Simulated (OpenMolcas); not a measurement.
**BNH3ClO (SMILES NB(O)Cl): a chain of runs**

Wanted: a single-point energy (HF/ANO-R0), then the energy (CASSCF(2,2)/ANO-R1), then an energy scan (CASPT2(2,2)/ANO-R1), then the energy along one coordinate (SC-NEVPT2(2,2)/ANO-R1), then the energy along one coordinate (MC-PDFT[tPBE](2,2)/ANO-R1) of BNH3ClO. 

The calculation is run with OpenMolcas 26.06.

**1. The structure to begin with**

BNH3ClO has 7 atoms, charge 0, and is taken as a singlet. SMILES: `NB(O)Cl`. Geometry: relaxed at PBE0-D4/def2-TZVP. This is one conformer, not always the lowest.

Bond lengths: N1–B2 1.393 Å, B2–O3 1.360 Å, B2–Cl4 1.788 Å, N1–H5 1.002 Å, N1–H6 1.005 Å, O3–H7 0.959 Å. Angles: N1–B2–O3 120.7°, N1–B2–Cl4 119.3°, O3–B2–Cl4 120.0°, B2–N1–H5 122.9°, B2–N1–H6 121.7°, B2–O3–H7 113.0°, H5–N1–H6 115.4°.

**2. The energy at HF/ANO-R0 (sfX2C) (run 1)**

Input file struct.xyz:

```xyz
7

N     -0.520100     0.976200    -0.014400
B      0.060900    -0.288100    -0.083300
O      1.097000    -0.622600     0.732400
Cl    -0.570000    -1.477100    -1.260400
H     -1.284200     1.257300    -0.599100
H     -0.194300     1.671700     0.633400
H      1.410800    -1.517400     0.591500
```

Input file step1.input:

```
&GATEWAY
Coord = struct.xyz
Basis = ANO-R0
Group = NoSym
&SEWARD
&SCF
PrOrbitals = 0
&LOCALISATION
Occupied
Freeze
Pipek-Mezey
&LOCALISATION
FileOrb = $Project.LocOrb
Virtual
Pipek-Mezey
```

Run with:

```sh
$ export MOLCAS_MEM=1860
$ pymolcas step1.input > step1.log
```

Output, shortened:

```text
--- Start Module: gateway ---
[...]
--- Stop Module: gateway /rc=_RC_ALL_IS_WELL_ ---
[...]
      Basis functions           27
[...]
       Convergence after  11 Iterations
[...]
::    Total SCF energy                               -616.3857474826
[...]
      Total spin, S                                     0.0000000000
[...]
      Total electronic charge=   40.000000
      Total            charge=   -0.000000
[...]
      Dipole Moment (debye):
      Origin of the operator (angstrom)=   -0.1148   -0.6290   -0.4158
                   X=  3.5057E-01               Y=  7.4779E-01               Z=  6.9619E-01           Total=  1.0802E+00
      Quadrupole Moment (debye*angstrom):
[...]
--- Start Module: localisation ---
[...]
--- Stop Module: localisation /rc=_RC_ALL_IS_WELL_ ---
--- Start Module: localisation ---
[...]
--- Stop Module: localisation /rc=_RC_ALL_IS_WELL_ ---
[...]
```

It took 4.2 s on 1 thread of Intel Xeon Platinum 8259CL at 2.50GHz (Skylake/Cascade Lake), shared host; peak memory 0.38 GiB.

**3. The energy at CASSCF(2,2)/ANO-R1 (sfX2C, RICD fitting) (run 2)**

struct.xyz is that of step 2.

Input file step2.input:

```
* BClH3NO CASSCF

&GATEWAY
 Coord
 struct.xyz
 Basis
 ANO-R0
 Group
 NoSym

&SEWARD

&RASSCF
 FileOrb
 $CurrDir/step1.LocOrb
 Alter
 2
 1 12 20
 1 21 26
 Spin
 1
 Nactel
 2 0 0
 Inactive
 19
 Ras2
 2
 OrbListing
 Nothing
>>> COPY $Project.RunFile RUNFIL1
>>> COPY $Project.RasOrb INPORB

&GATEWAY
 Coord
 struct.xyz
 Basis
 ANO-R1
 Group
 NoSym
 RICD

&SEWARD
>>> COPY $Project.RunFile RUNFIL2

&EXPBAS

&RASSCF
 FileOrb
 $Project.ExpOrb
 Spin
 1
 Nactel
 2 0 0
 Inactive
 19
 Ras2
 2
 OrbListing
 Nothing
```

Run with:

```sh
$ export MOLCAS_MEM=1860
$ pymolcas step2.input > step2.log
```

Output, shortened:

```text
--- Start Module: gateway ---
[...]
      Basis functions           27
[...]
      Number of active orbitals                  2
[...]
      Spin quantum number                      0.0
[...]
      Active orbitals                            2
[...]
      Number of CSFs                             3
[...]
      Number of root(s) required                 1
[...]
      Convergence after 15 iterations
[...]
      printout of CI-coefficients larger than  0.05 for root  1
      energy=    -616.398390
      conf/sym  11     Coeff  Weight
             1  20   0.99686 0.99372
             3  02  -0.07922 0.00628
      Natural orbitals and occupation numbers for root  1
      sym 1:   1.987449   0.012551
      ************************************************************************************************************************
      *                                                    Final results                                                     *
[...]
::    RASSCF root number  1 Total energy:   -616.39839000
[...]
      Basis functions           75
[...]
      Convergence after 18 iterations
[...]
::    RASSCF root number  1 Total energy:   -616.98379302
[...]
      Total electronic charge=   40.000000
      Total            charge=   -0.000000
[...]
```

Run time: 13 s. Hardware: 1 thread of Intel Xeon Platinum 8259CL at 2.50GHz (Skylake/Cascade Lake), shared host; peak memory 0.38 GiB.

**4. An energy scan at CASPT2(2,2)/ANO-R1 (sfX2C, RICD fitting, ipea shift 0.25 Eh, pt2 variant SS) (run 3)**

Input file step3.input:

```
* BClH3NO CASPT2
>>> EXPORT MOLCAS_PRINT=2
>>> COPY $CurrDir/step2.RasOrb $Project.RasOrb
>>> ForEach K in (1, 2, 3, 4, 5, 6, 7, 8, 9)

&gateway
  coord=$CurrDir/point$K.xyz
  basis=ANO-R1
  group=NoSym
  ricd

&seward

&rasscf
  fileorb=$Project.RasOrb
  spin=1
  nactel=2 0 0
  inactive=19
  ras2=2
  orblisting=Nothing

&caspt2
  imaginary=0.2
  frozen=8
>>> EndDo
```

Run with:

```sh
$ export MOLCAS_MEM=1860
$ pymolcas step3.input > step3.log
```

Output:

```text
--- Start Module: gateway ---

                                              &GATEWAY

                       available to each process: 1.9 GB of memory, 1 thread

++    Symmetry information:
      ---------------------

                    Character Table for C1

                             E
                    a        1  x, y, xy, Rz, z, xz, Ry, yz, Rx, I
--

++    Basis set information:
      ----------------------

      Basis set label: N.ANO-R...3S2P1D.

      Electronic valence basis set:
      ------------------
      Associated Effective Charge   7.000000 au
      Associated Actual Charge      7.000000 au
      Nuclear Model: Finite nucleus - Gaussian distribution
        Gaussian exponent, Xi/bohr**(-2):  6.28656E+08

      Shell  nPrim  nBasis  Cartesian Spherical Contaminant
         s      13       3        X
         p       8       2        X
         d       4       1                 X

      Basis set label: B.ANO-R...3S2P1D.

      Electronic valence basis set:
      ------------------
      Associated Effective Charge   5.000000 au
      Associated Actual Charge      5.000000 au
      Nuclear Model: Finite nucleus - Gaussian distribution
        Gaussian exponent, Xi/bohr**(-2):  7.11787E+08

      Shell  nPrim  nBasis  Cartesian Spherical Contaminant
         s      12       3        X
         p       7       2        X
         d       3       1                 X

      Basis set label: O.ANO-R...3S2P1D.

      Electronic valence basis set:
      ------------------
      Associated Effective Charge   8.000000 au
      Associated Actual Charge      8.000000 au
      Nuclear Model: Finite nucleus - Gaussian distribution
        Gaussian exponent, Xi/bohr**(-2):  5.86314E+08

      Shell  nPrim  nBasis  Cartesian Spherical Contaminant
         s      13       3        X
         p       8       2        X
         d       4       1                 X

      Basis set label: CL.ANO-R...4S3P1D.

      Electronic valence basis set:
      ------------------
      Associated Effective Charge  17.000000 au
      Associated Actual Charge     17.000000 au
      Nuclear Model: Finite nucleus - Gaussian distribution
        Gaussian exponent, Xi/bohr**(-2):  3.84638E+08

      Shell  nPrim  nBasis  Cartesian Spherical Contaminant
         s      17       4        X
         p      11       3        X
         d       7       1                 X

      Basis set label: H.ANO-R...2S1P.

      Electronic valence basis set:
      ------------------
      Associated Effective Charge   1.000000 au
      Associated Actual Charge      1.000000 au
      Nuclear Model: Finite nucleus - Gaussian distribution
        Gaussian exponent, Xi/bohr**(-2):  2.12482E+09

      Shell  nPrim  nBasis  Cartesian Spherical Contaminant
         s       7       2        X
         p       4       1        X
--

++    Molecular structure info:
      -------------------------

                    ************************************************
                    **** Cartesian Coordinates / bohr, angstrom ****
                    ************************************************

     Center  Label                x              y              z                     x              y              z
        1      N1              -0.786500       1.781362       0.127368             -0.416198       0.942656       0.067400
        2      B2               0.311431      -0.607819      -0.002835              0.164802      -0.321644      -0.001500
        3      O3               2.073030      -1.176543       1.384035              1.097000      -0.622600       0.732400
        4      CL4             -0.880798      -2.854703      -2.227231             -0.466098      -1.510644      -1.178600
        5      H5              -2.230440       2.312564      -0.977555             -1.180298       1.223756      -0.517300
        6      H6              -0.170827       3.095666       1.351532             -0.090398       1.638156       0.715200
        7      H7               2.666026      -2.867470       1.117773              1.410800      -1.517400       0.591500

                    ***************************************
                    *    InterNuclear Distances / bohr    *
                    ***************************************

               1 N1            2 B2            3 O3            4 CL4           5 H5            6 H6
    1 N1       0.000000
    2 B2       2.632601        0.000000
    3 O3       4.301782        2.313025        0.000000
    4 CL4      5.200589        3.379029        4.958080        0.000000
    5 H5       1.894200        3.992471        6.022527        5.484877        0.000000
    6 H6       1.898691        3.972743        4.825736        6.979864        3.206229        0.000000
    7 H7       5.874732        3.450493        1.811567        4.875364        7.429571        6.607676

               7 H7
    7 H7       0.000000

                    *******************************************
                    *    InterNuclear Distances / angstrom    *
                    *******************************************

               1 N1            2 B2            3 O3            4 CL4           5 H5            6 H6
    1 N1       0.000000
    2 B2       1.393113        0.000000
    3 O3       2.276405        1.224000        0.000000
    4 CL4      2.752033        1.788105        2.623703        0.000000
    5 H5       1.002367        2.112724        3.186984        2.902472        0.000000
    6 H6       1.004744        2.102285        2.553669        3.693585        1.696663        0.000000
    7 H7       3.108774        1.825922        0.958640        2.579931        3.931560        3.496631

[... 161 lines left out ...]
      Convergence after 15 iterations
[... 12 lines left out ...]
      conf/sym  11     Coeff  Weight
[... 14 lines left out ...]
      RASSCF energy for state  1                   -616.95822283
[... 42 lines left out ...]
      Dipole Moment (debye):
[... 107 lines left out ...]
      Imaginary shift                            0.20
[... 49 lines left out ...]
      Total energy:            -617.5314755735
[... 321 lines left out ...]
                                         RASSCF iterations: Energy and convergence statistics
[... 21 lines left out ...]
      energy=    -616.983780
[... 11 lines left out ...]
++    Final optimization conditions:
[... 17 lines left out ...]
      Von Neumann Entropy (Root   1) =  0.05147
[... 94 lines left out ...]
 ###    WARNING: User changed nr of frozen orbitals.                         ###
[... 89 lines left out ...]
      Reference energy:        -616.9837799029
[... 254 lines left out ...]
      Nuclear repulsion energy =  141.32643427
[... 89 lines left out ...]
      printout of CI-coefficients larger than  0.05 for root  1
[... 9 lines left out ...]
      *                                                    Final results                                                     *
[... 19 lines left out ...]
::    RASSCF root number  1 Total energy:   -616.97535337
[... 83 lines left out ...]
      Spin density orbitals for root   1 are written to the SPDORB.1 file
[... 99 lines left out ...]
  FINAL CASPT2 RESULT:
[... 30 lines left out ...]
::    CASPT2 Root  1     Total energy:   -617.54751509
[... 301 lines left out ...]
      Note: transformation to natural orbitals
[... 8 lines left out ...]
      Natural orbitals and occupation numbers for root  1
[... 20 lines left out ...]
      Final state energy(ies):
[... 85 lines left out ...]
      Natural orbitals for root   1 are written to the RASORB.1 file
[... 72 lines left out ...]
 Compute H0 matrices for state    1
[... 35 lines left out ...]
      Reference weight:           0.84311
[... 318 lines left out ...]
      Convergence after 15 iterations
[... 12 lines left out ...]
      conf/sym  11     Coeff  Weight
[... 14 lines left out ...]
      RASSCF energy for state  1                   -616.88206541
[... 42 lines left out ...]
      Dipole Moment (debye):
[... 107 lines left out ...]
      Imaginary shift                            0.20
[... 50 lines left out ...]
      Total energy:            -617.4458521513
[... 307 lines left out ...]
                                         RASSCF iterations: Energy and convergence statistics
[... 21 lines left out ...]
      energy=    -616.829325
[... 11 lines left out ...]
++    Final optimization conditions:
[... 17 lines left out ...]
      Von Neumann Entropy (Root   1) =  0.46430
[... 94 lines left out ...]
 ###    WARNING: User changed nr of frozen orbitals.                         ###
[... 87 lines left out ...]
      Reference energy:        -616.8293248491
[... 242 lines left out ...]
      Nuclear repulsion energy =  121.92317201
[... 89 lines left out ...]
      printout of CI-coefficients larger than  0.05 for root  1
[... 9 lines left out ...]
      *                                                    Final results                                                     *
[... 19 lines left out ...]
::    RASSCF root number  1 Total energy:   -616.79745775
[... 83 lines left out ...]
      Spin density orbitals for root   1 are written to the SPDORB.1 file
[... 96 lines left out ...]
  FINAL CASPT2 RESULT:
[... 30 lines left out ...]
::    CASPT2 Root  1     Total energy:   -617.34274330
[... 301 lines left out ...]
      Note: transformation to natural orbitals
[... 8 lines left out ...]
      Natural orbitals and occupation numbers for root  1
[... 20 lines left out ...]
      Final state energy(ies):
[... 85 lines left out ...]
      Natural orbitals for root   1 are written to the RASORB.1 file
[... 72 lines left out ...]
 Compute H0 matrices for state    1
[... 32 lines left out ...]
      Reference weight:           0.84744
[... 316 lines left out ...]
      Convergence after 11 iterations
[... 12 lines left out ...]
      conf/sym  11     Coeff  Weight
[... 14 lines left out ...]
      RASSCF energy for state  1                   -616.78170700
[... 42 lines left out ...]
      Dipole Moment (debye):
[... 26 lines left out ...]
      Total       -0.6881   0.0664  -0.4516  -0.1064   0.3570   0.3717   0.4511
--

      Natural Bond Order analysis for root number:  1

++    Natural Bond Order analysis
      ---------------------------
      Based on LoProp computed density
      -------------------------------------------------------------------------------------
      Atom A       Atom B       Bond Order
      -------------------------------------------------------------------------------------
      NBO located      0.995 non-bonded electrons on atom N1
      NBO located      0.910 non-bonded electrons on atom N1
      NBO located      0.996 non-bonded electrons on atom B2
      NBO located      0.999 non-bonded electrons on atom O3
      NBO located      0.999 non-bonded electrons on atom CL4
      NBO located      1.000 non-bonded electrons on atom CL4
      NBO located      1.000 non-bonded electrons on atom CL4
      NBO located      1.000 non-bonded electrons on atom CL4
      NBO located      1.000 non-bonded electrons on atom CL4
      The remaining   13.040 electrons are to be considered as diffuse
--

--

      Average orbitals are written to the RASORB file
      Natural orbitals for root   1 are written to the RASORB.1 file
      Spin density orbitals for root   1 are written to the SPDORB.1 file

--- Stop Module: rasscf /rc=_RC_ALL_IS_WELL_ ---
--- Module rasscf spent 2 seconds ---

--- Start Module: caspt2 ---

                                              &CASPT2

                       available to each process: 1.9 GB of memory, 1 thread

 ###############################################################################
 ###    WARNING: User changed nr of frozen orbitals.                         ###
 ###############################################################################

++    Wave function specifications:
      -----------------------------

      Number of closed shell electrons          22
      Number of electrons in active shells       2
      Max number of holes in RAS1 space          0
      Max number of electrons in RAS3 space      0
      Number of inactive orbitals               11
      Number of active orbitals                  2
      Number of secondary orbitals              54
      Spin quantum number                      0.0
      State symmetry                             1
      Number of CSFs                             3
      Number of CASSCF root(s) available         1
      CASPT2 state passed to geometry opt.       1
      A file JOBMIX will be created
      This is a CASSCF or RASSCF reference function
--

++    Orbital specifications:
      -----------------------

      Symmetry species                           1
                                                 a
      Frozen orbitals                            8
      Inactive orbitals                         11
      Active orbitals                            2
      Secondary orbitals                        54
      Deleted orbitals                           0
      Number of basis functions                 75
--

++    CASPT2 specifications:
      ----------------------

      Type of calculation                        SS-CASPT2
      Fock operator                              state-specific
      IPEA shift                                 0.25
      Real shift                                 0.00
      Imaginary shift                            0.20
      The input orbitals will be transformed to quasi-canonical
--

--------------------------------------------------------------------------------
 Estimated memory requirements:
  POLY3 :                   250070
  RHS:                      463976
  SIGMA :                   446020
  PRPCTL:                        0
 Available workspace:    232487062

++ CASPT2 computation for group   1

********************************************************************************
 Multi-State initialization phase begins for group   1
--------------------------------------------------------------------------------
********************************************************************************
 Compute H0 matrices for state    1
--------------------------------------------------------------------------------
--------------------------------------------------------------------------------
 H0 matrices have been computed.

********************************************************************************
  CASPT2 EQUATION SOLUTION
--------------------------------------------------------------------------------

  Total nr of CASPT2 parameters:
   Before reduction:      265346
   After  reduction:      257992

 Variance of |WF0>:       1.8632214966

 The contributions to the second order correlation energy in atomic units.
-----------------------------------------------------------------------------------------------------------------------------
  IT.      VJTU        VJTI        ATVX        AIVX        VJAI        BVAT        BJAT        BJAI        TOTAL       RNORM
-----------------------------------------------------------------------------------------------------------------------------
   1    -0.000000   -0.000018   -0.000000   -0.010995   -0.017935   -0.000037   -0.059287   -0.444634   -0.532906    0.001340
   2    -0.000000   -0.000018   -0.000000   -0.011036   -0.017943   -0.000037   -0.059347   -0.444649   -0.533030    0.000148
   3    -0.000000   -0.000018   -0.000000   -0.011037   -0.017943   -0.000037   -0.059348   -0.444648   -0.533032    0.000021
   4    -0.000000   -0.000018   -0.000000   -0.011037   -0.017943   -0.000037   -0.059347   -0.444648   -0.533030    0.000002
-----------------------------------------------------------------------------------------------------------------------------

  FINAL CASPT2 RESULT:

      Reference energy:        -616.7817069962
      E2 (Non-variational):      -0.5330298917
      Shift correction:          -0.0027855691
      E2 (Variational):          -0.5358154608
      Total energy:            -617.3175224570
      Residual norm:              0.0000002333
      Reference weight:           0.84845

      Contributions to the CASPT2 correlation energy
      Active & Virtual Only:         -0.0000371065
      One Inactive Excited:          -0.0703843009
      Two Inactive Excited:          -0.4626084843

++ Denominators, etc.
--------------------------------------------------------------------------------------------------------------
 Report on small energy denominators, large coefficients, and large energy contributions.
CASE  SYMM ACTIVE-MIX  NON-ACTIVE INDICES          DENOMINATOR     RHS VALUE       COEFFICIENT     CONTRIBUTION
VJTU     1  Mu1.0001  In1.019                       0.28967580     -0.00000000      0.00000004     -0.00000000
AIVX     1  Mu1.0003  In1.009 Se1.067               3.86618827      0.13482949     -0.03463766     -0.00467018
VJAIP    1  Mu1.0001  Se1.066 In1.016 In1.009       4.12507820     -0.11071897      0.02665748     -0.00295149
[... 8 lines of this table left out ...]
BJAIM    1  Se1.038 In1.014 Se1.044 In1.016         2.89581164     -0.08963221      0.03080505     -0.00276112
--

   (Skipping property calculation,
    use PROP keyword to activate)
--

  Total CASPT2 energies:
::    CASPT2 Root  1     Total energy:   -617.31752246

  A NEW JOBIPH FILE NAMED 'JOBMIX' IS PREPARED.
********************************************************************************
--- Stop Module: caspt2 /rc=_RC_ALL_IS_WELL_ ---

>>> END FOREACH

.##################.
.# Happy landing! #.
.##################.

    Timing: Wall=77.15 User=68.28 System=7.04
```

It took 78 s on 1 thread of Intel Xeon Platinum 8259CL at 2.50GHz (Skylake/Cascade Lake), shared host; peak memory 0.084 GiB.

The scan, from its lowest point:

```tsv
O3–B2 (Å)	energy (kJ/mol)
1.224	66.9
1.360	0.0
1.496	24.8
1.701	130.4
1.973	291.7
2.313	452.3
2.721	562.4
3.265	613.9
4.081	628.6
```

[end of part 1 of 3]
